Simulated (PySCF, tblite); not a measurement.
# C3H9GaSi: geometry, infrared bands and NMR shifts

What infrared bands and NMR shifts should C3H9GaSi (`[GaH2][CH]1C[SiH2]C1`) show?

Computed with tblite 0.8.0 and PySCF 2.14.0, with density-fitted response routines of our own, on a single molecule in the gas phase. Atoms are numbered from 0 throughout.

**1. The starting structure**

14 atoms, charge 0, multiplicity 1; geometry from: force field or distance geometry start.

Bonds of the start (Å): Ga0–C1 2.04, C1–C2 1.51, C2–Si3 1.84, Si3–C4 1.86, C4–C1 1.53, Ga0–H5 1.67, Ga0–H6 1.67, C1–H7 1.09, C2–H8 1.11, C2–H9 1.11, Si3–H10 1.44, Si3–H11 1.46, C4–H12 1.11, C4–H13 1.11.

**2. Relaxing the molecule with GFN2-xTB**

What the job is given:

```
{"job": {"kind": "relax", "xc": "GFN2-xTB", "basis": "xTB"}, "charge": 0, "multiplicity": 1}
Ga     0.675000     1.449200    -1.164800
C     -0.475600    -0.208600    -0.841300
C     -1.394200    -0.232200     0.355900
Si     0.082000     0.074500     1.410700
C      0.444500    -1.090100     0.004500
H      1.932100     1.928900    -0.167800
H      1.188700     1.830800    -2.712400
H     -0.860600    -0.667900    -1.753700
H     -2.189000     0.536100     0.378200
H     -1.821500    -1.232400     0.567100
H      0.637300     1.395600     1.319400
H      0.161000    -0.642700     2.684800
H      1.519300    -1.009300    -0.245900
H      0.100300    -2.132500     0.143100
```

Started as:

```sh
$ OMP_NUM_THREADS=1 python probes_run.py task.json out
```

The driver reads the jobs from task.json and runs them one after another.

The program printed:

```text
step      E/eV     max force
  0    -375.92455    3.719
  1    -376.24031    1.420
  2    -376.40384    1.290
  3    -376.59649    0.839
  4    -376.66839    0.901
  5    -376.74830    0.645
  6    -376.79045    0.673
  7    -376.81885    0.519
  8    -376.84363    0.485
  9    -376.86794    0.543
 10    -376.89725    0.597
 11    -376.93046    0.475
 12    -376.95598    0.438
 13    -376.97426    0.409
 14    -376.99146    0.371
 15    -377.00835    0.363
 16    -377.02852    0.359
 17    -377.05171    0.429
 18    -377.07593    0.407
 19    -377.09709    0.313
 20    -377.11269    0.286
 21    -377.12465    0.260
 22    -377.13567    0.330
 23    -377.14789    0.307
 24    -377.16114    0.321
 25    -377.17090    0.193
 26    -377.17646    0.184
 27    -377.18074    0.240
 28    -377.18538    0.248
 29    -377.18957    0.160
 30    -377.19251    0.102
 31    -377.19370    0.113
 32    -377.19578    0.125
 33    -377.19757    0.115
 34    -377.19959    0.105
 35    -377.20128    0.101
 36    -377.20278    0.100
 37    -377.20391    0.091
 38    -377.20478    0.073
 39    -377.20557    0.068
 40    -377.20647    0.079
 41    -377.20737    0.065
 42    -377.20807    0.056
 43    -377.20850    0.052
 44    -377.20878    0.059
 45    -377.20907    0.055
 46    -377.20953    0.049
 47    -377.21024    0.052
 48    -377.21089    0.052
 49    -377.21170    0.062
 50    -377.21249    0.068
 51    -377.21328    0.061
 52    -377.21400    0.060
 53    -377.21476    0.080
 54    -377.21578    0.108
 55    -377.21715    0.131
 56    -377.21866    0.126
 57    -377.22004    0.094
 58    -377.22121    0.078
 59    -377.22228    0.097
 60    -377.22358    0.118
 61    -377.22533    0.114
 62    -377.22724    0.093
 63    -377.22855    0.066
 64    -377.22924    0.078
 65    -377.22946    0.133
 66    -377.23066    0.086
 67    -377.23157    0.069
 68    -377.23306    0.067
 69    -377.23428    0.117
 70    -377.23647    0.190
 71    -377.23852    0.203
 72    -377.24481    0.164
 73    -377.24770    0.146
 74    -377.24994    0.172
 75    -377.25292    0.130
 76    -377.25561    0.159
 77    -377.25856    0.135
 78    -377.26055    0.104
 79    -377.26265    0.102
 80    -377.26486    0.125
 81    -377.26720    0.121
 82    -377.26897    0.110
 83    -377.27029    0.074
 84    -377.27099    0.061
 85    -377.27172    0.059
 86    -377.27231    0.061
 87    -377.27305    0.066
 88    -377.27372    0.078
 89    -377.27452    0.076
 90    -377.27558    0.086
 91    -377.27694    0.071
 92    -377.27813    0.066
 93    -377.27875    0.072
 94    -377.27918    0.057
 95    -377.27953    0.047
 96    -377.28027    0.036
 97    -377.28073    0.040
 98    -377.28108    0.036
 99    -377.28123    0.033
100    -377.28135    0.026
101    -377.28146    0.020
102    -377.28157    0.020
103    -377.28164    0.024
104    -377.28170    0.026
105    -377.28178    0.026
106    -377.28195    0.023
107    -377.28220    0.030
108    -377.28248    0.030
109    -377.28267    0.031
110    -377.28279    0.029
111    -377.28291    0.025
112    -377.28312    0.031
113    -377.28344    0.032
114    -377.28375    0.028
115    -377.28395    0.031
116    -377.28407    0.029
117    -377.28418    0.032
118    -377.28437    0.030
119    -377.28473    0.042
120    -377.28512    0.045
121    -377.28543    0.049
122    -377.28563    0.045
123    -377.28578    0.037
124    -377.28598    0.039
125    -377.28621    0.036
126    -377.28636    0.016
127    -377.28638    0.011
128    -377.28639    0.010
129    -377.28640    0.009
```

Hardware: 1 thread of Arm Neoverse V2, shared host.

Along the way: (not every step is listed)

```tsv
step	energy from step 0 (eV)	largest force (eV/Å)
0	0.0000	3.7193
1	-0.3158	1.4200
2	-0.4793	1.2898
3	-0.6719	0.8394
4	-0.7438	0.9010
5	-0.8237	0.6448
6	-0.8659	0.6734
7	-0.8943	0.5187
8	-0.9191	0.4853
19	-1.1725	0.3129
30	-1.2680	0.1021
41	-1.2828	0.0647
52	-1.2894	0.0602
63	-1.3040	0.0658
74	-1.3254	0.1720
85	-1.3472	0.0589
96	-1.3557	0.0363
107	-1.3576	0.0304
118	-1.3598	0.0298
124	-1.3614	0.0393
125	-1.3617	0.0361
126	-1.3618	0.0162
127	-1.3618	0.0114
128	-1.3618	0.0095
129	-1.3619	0.0085
```

Distances of close pairs at the start and the end, largest changes first:

```tsv
bond	before (Å)	after (Å)	change (Å)
Ga0–H6	1.675	1.597	-0.078
Ga0–H5	1.675	1.597	-0.077
C2–Si3	1.840	1.908	+0.068
Si3–C4	1.861	1.908	+0.047
C1–C2	1.509	1.549	+0.039
Si3–H10	1.436	1.468	+0.032
C1–C4	1.529	1.548	+0.019
C2–H9	1.108	1.090	-0.018
```

The next job starts from the end point, and lists it.

**3. Infrared spectrum with GFN2-xTB**

What the job is given:

```
{"job": {"kind": "ir", "xc": "GFN2-xTB", "basis": "xTB"}, "charge": 0, "multiplicity": 1}
Ga     0.666746     1.234879    -1.604232
C     -0.185196    -0.422896    -0.773049
C     -1.312973     0.048444     0.177903
Si    -0.170021    -0.223531     1.680977
C      0.825426    -0.997856     0.248982
H      2.249376     1.369565    -1.772421
H     -0.169031     2.549960    -1.953915
H     -0.535582    -1.185309    -1.479344
H     -1.652531     1.074960    -0.006739
H     -2.191614    -0.595414     0.142017
H      0.409459     1.000909     2.247063
H     -0.650514    -1.134862     2.718895
H      1.851313    -0.632350     0.113052
H      0.864466    -2.086971     0.238645
```

The program printed:

```text
mode    cm-1     km/mol
  1      54.4      0.32
  2      94.1      0.24
  3     163.5      2.88
  4     188.2      0.53
  5     380.4    123.30
  6     386.4     97.00
  7     427.9     39.59
  8     458.2      5.64
  9     488.2     71.48
 10     538.6     57.00
 11     606.4    161.52
 12     674.7    413.44
 13     696.0     30.63
 14     730.5     82.00
 15     751.0    191.27
 16     783.6    103.94
 17     810.1     66.78
 18     955.0     16.07
 19    1009.9     27.63
 20    1013.0      3.00
 21    1054.3      1.84
 22    1154.8      0.34
 23    1166.8     15.84
 24    1194.7      8.45
 25    1229.9      0.01
 26    1461.7     15.15
 27    1466.1      1.96
 28    1471.4    411.18
 29    1535.5    810.74
 30    2215.5    290.17
 31    2269.4    389.00
 32    2874.1     49.66
 33    2877.1     31.00
 34    2883.2     29.36
 35    2979.8     18.09
 36    2982.6     61.42
```

Hardware: 1 thread of Arm Neoverse V2, shared host.

The strongest bands and the atoms that carry them (share of the mass-weighted mode):

```tsv
cm⁻¹	km/mol	atoms
380	123.3	H6 38 %, H5 38 %, Ga0 10 %
606	161.5	H10 46 %, H11 40 %
675	413.4	H5 49 %, H6 47 %
751	191.3	H10 48 %, H11 36 %
1471	411.2	H5 50 %, H6 47 %
1536	810.7	H6 50 %, H5 48 %
2216	290.2	H10 97 %
2269	389.0	H11 97 %
```

**4. Nuclear shieldings: PBE0/pcSseg-1**

The job, as its differences from that of step 3:

```diff
@@ -1,2 +1,2 @@
-{"job": {"kind": "ir", "xc": "GFN2-xTB", "basis": "xTB"}, "charge": 0, "multiplicity": 1}
+{"job": {"kind": "nmr", "xc": "PBE0", "basis": "pcSseg-1"}, "charge": 0, "multiplicity": 1}
 Ga     0.666746     1.234879    -1.604232
```

Level: GIAO PBE0/pcSseg-1 NMR shielding, non-relativistic, gas phase.

The program printed:

```text
coarse grid: 51616 points
cycle   1  E = -2333.1609321476  dE = -2.521e-01  |g| = 1.017e+00  |ddm| = 3.436e+00
cycle   2  E = -2333.0560719417  dE =  1.049e-01  |g| = 1.249e+00  |ddm| = 1.390e+00
cycle   3  E = -2333.2645943344  dE = -2.085e-01  |g| = 1.254e-01  |ddm| = 9.820e-01
cycle   4  E = -2333.2680782644  dE = -3.484e-03  |g| = 6.094e-02  |ddm| = 1.862e-01
cycle   5  E = -2333.2688595347  dE = -7.813e-04  |g| = 5.097e-03  |ddm| = 5.824e-02
cycle   6  E = -2333.2688649338  dE = -5.399e-06  |g| = 1.398e-03  |ddm| = 6.808e-03
final grid: 107192 points
cycle   7  E = -2333.2688717360  dE = -1.732e-07  |g| = 1.204e-03  |ddm| = 3.589e-03
cycle   8  E = -2333.2688717898  dE = -5.386e-08  |g| = 1.118e-03  |ddm| = 2.734e-03
cycle   9  E = -2333.2688720941  dE = -3.043e-07  |g| = 1.328e-04  |ddm| = 1.276e-03
cycle  10  E = -2333.2688720985  dE = -4.449e-09  |g| = 8.638e-06  |ddm| = 1.220e-04
cycle  11  E = -2333.2688720986  dE = -1.955e-11  |g| = 5.344e-06  |ddm| = 1.692e-05
converged SCF energy = -2333.2688720986

GIAO shielding tensors (ppm)
atom      isotropic    diamagn.    paramagn.     s11        s22        s33       span
  0 Ga    1097.623    2637.137   -1539.514    920.135   1052.829   1319.905    399.770
  1 C      155.218     253.051     -97.833    138.052    148.926    178.675     40.623
  2 C      172.925     251.888     -78.963    147.312    171.504    199.958     52.647
  3 Si     378.611     879.199    -500.589    352.791    358.297    424.744     71.954
  4 C      172.292     252.009     -79.717    146.491    170.365    200.019     53.528
  5 H       24.687      27.605      -2.919     19.632     21.307     33.121     13.489
  6 H       24.662      27.559      -2.897     19.572     21.199     33.216     13.643
  7 H       28.772      31.945      -3.173     25.163     27.096     34.058      8.895
  8 H       29.701      30.957      -1.255     24.885     28.674     35.545     10.660
  9 H       29.535      30.854      -1.319     26.230     26.776     35.600      9.370
 10 H       26.845      29.032      -2.187     24.621     24.997     30.917      6.295
 11 H       26.626      28.912      -2.286     23.908     23.982     31.988      8.080
 12 H       29.606      31.001      -1.395     24.797     28.643     35.377     10.579
 13 H       29.512      30.881      -1.369     26.174     26.783     35.579      9.405
```

It took 21 s on 1 thread of Arm Neoverse V2, shared host; peak memory 0.7 GiB.

Shifts follow as δ = σ(reference) − σ, with reference shieldings (ppm) from runs at the same level and on the same kind of geometry: 1H TMS 31.72, 13C TMS 186.9, 29Si TMS 349.2. The references are single molecules in the gas phase. Atoms listed in one row are averaged.

```tsv
atoms	environment	σ (ppm)	δ (ppm)
C1	sp3 CH bonded to Ga	155.2	31.7
C2, C4	sp3 CH2 bonded to Si	172.6	14.3
H5, H6	hydrogen on a Ga bonded to C	24.67	7.04
H11	hydrogen on a silicon bonded to 2 C, in a 4-membered ring	26.63	5.09
H10	hydrogen on a silicon bonded to 2 C, in a 4-membered ring	26.84	4.87
H7	hydrogen on an sp3 CH bonded to Ga	28.77	2.94
H9, H13	hydrogen on an sp3 CH2 bonded to Si	29.52	2.19
H8, H12	hydrogen on an sp3 CH2 bonded to Si	29.65	2.06
Ga0	Ga bonded to C, 2 H	1098	–
Si3	silicon bonded to 2 C, 2 H, in a 4-membered ring	378.6	-29.5
```

The run also stored atomic charges by several schemes (e):

```tsv
atoms	Mulliken	IAO	Hirshfeld	ESP fit
Ga0	0.56	0.51	0.43	0.66
C1	-0.62	-0.37	-0.13	-0.33
C2, C4	-0.44	-0.53	-0.17	-0.19
Si3	0.59	0.73	0.34	0.41
```

Mayer bond orders: Ga0–C1 0.76, C1–C2 0.94, C2–Si3 0.94, Si3–C4 0.94, C4–C1 0.94.

Ring of atoms C1, C2, Si3, C4: NICS(0) 1.7, NICS(1) 0.1, NICS(1)zz 6.7 ppm (means of both faces).

**5. Outcome**

```
                                                               quantity                                   value
                              strongest single infrared mode (GFN2-xTB)                   1536 cm⁻¹, 811 km/mol
                                           zero-point energy (GFN2-xTB)                           60.1 kcal/mol
13C shifts against TMS (PBE0/pcSseg-1, means over atoms taken as alike)                          31.7, 14.3 ppm
 1H shifts against TMS (PBE0/pcSseg-1, means over atoms taken as alike)  7.04, 5.09, 4.87, 2.94, 2.19, 2.06 ppm
                                29Si shifts against TMS (PBE0/pcSseg-1)                               -29.5 ppm
                                       shieldings of Ga (PBE0/pcSseg-1)                          Ga0 1097.6 ppm
```

Relaxing lowered the energy by 1.362 eV in 129 steps; the close pair that moved most is Ga0–H6, from 1.675 to 1.597 Å. No mode is imaginary among the 36: a minimum at this level. The strongest single mode, at 1536 cm⁻¹, moves mainly H6 and H5. GFN2-xTB is a fitted tight-binding method: band positions and strengths are rough. Its intensities can rank the bands wrongly. At PBE0/pcSseg-1: The largest span, 400 ppm, is at Ga0, where the paramagnetic term is -1540 ppm. Spin-orbit coupling is left out, which matters for shieldings and couplings at and beside the heavy atoms.
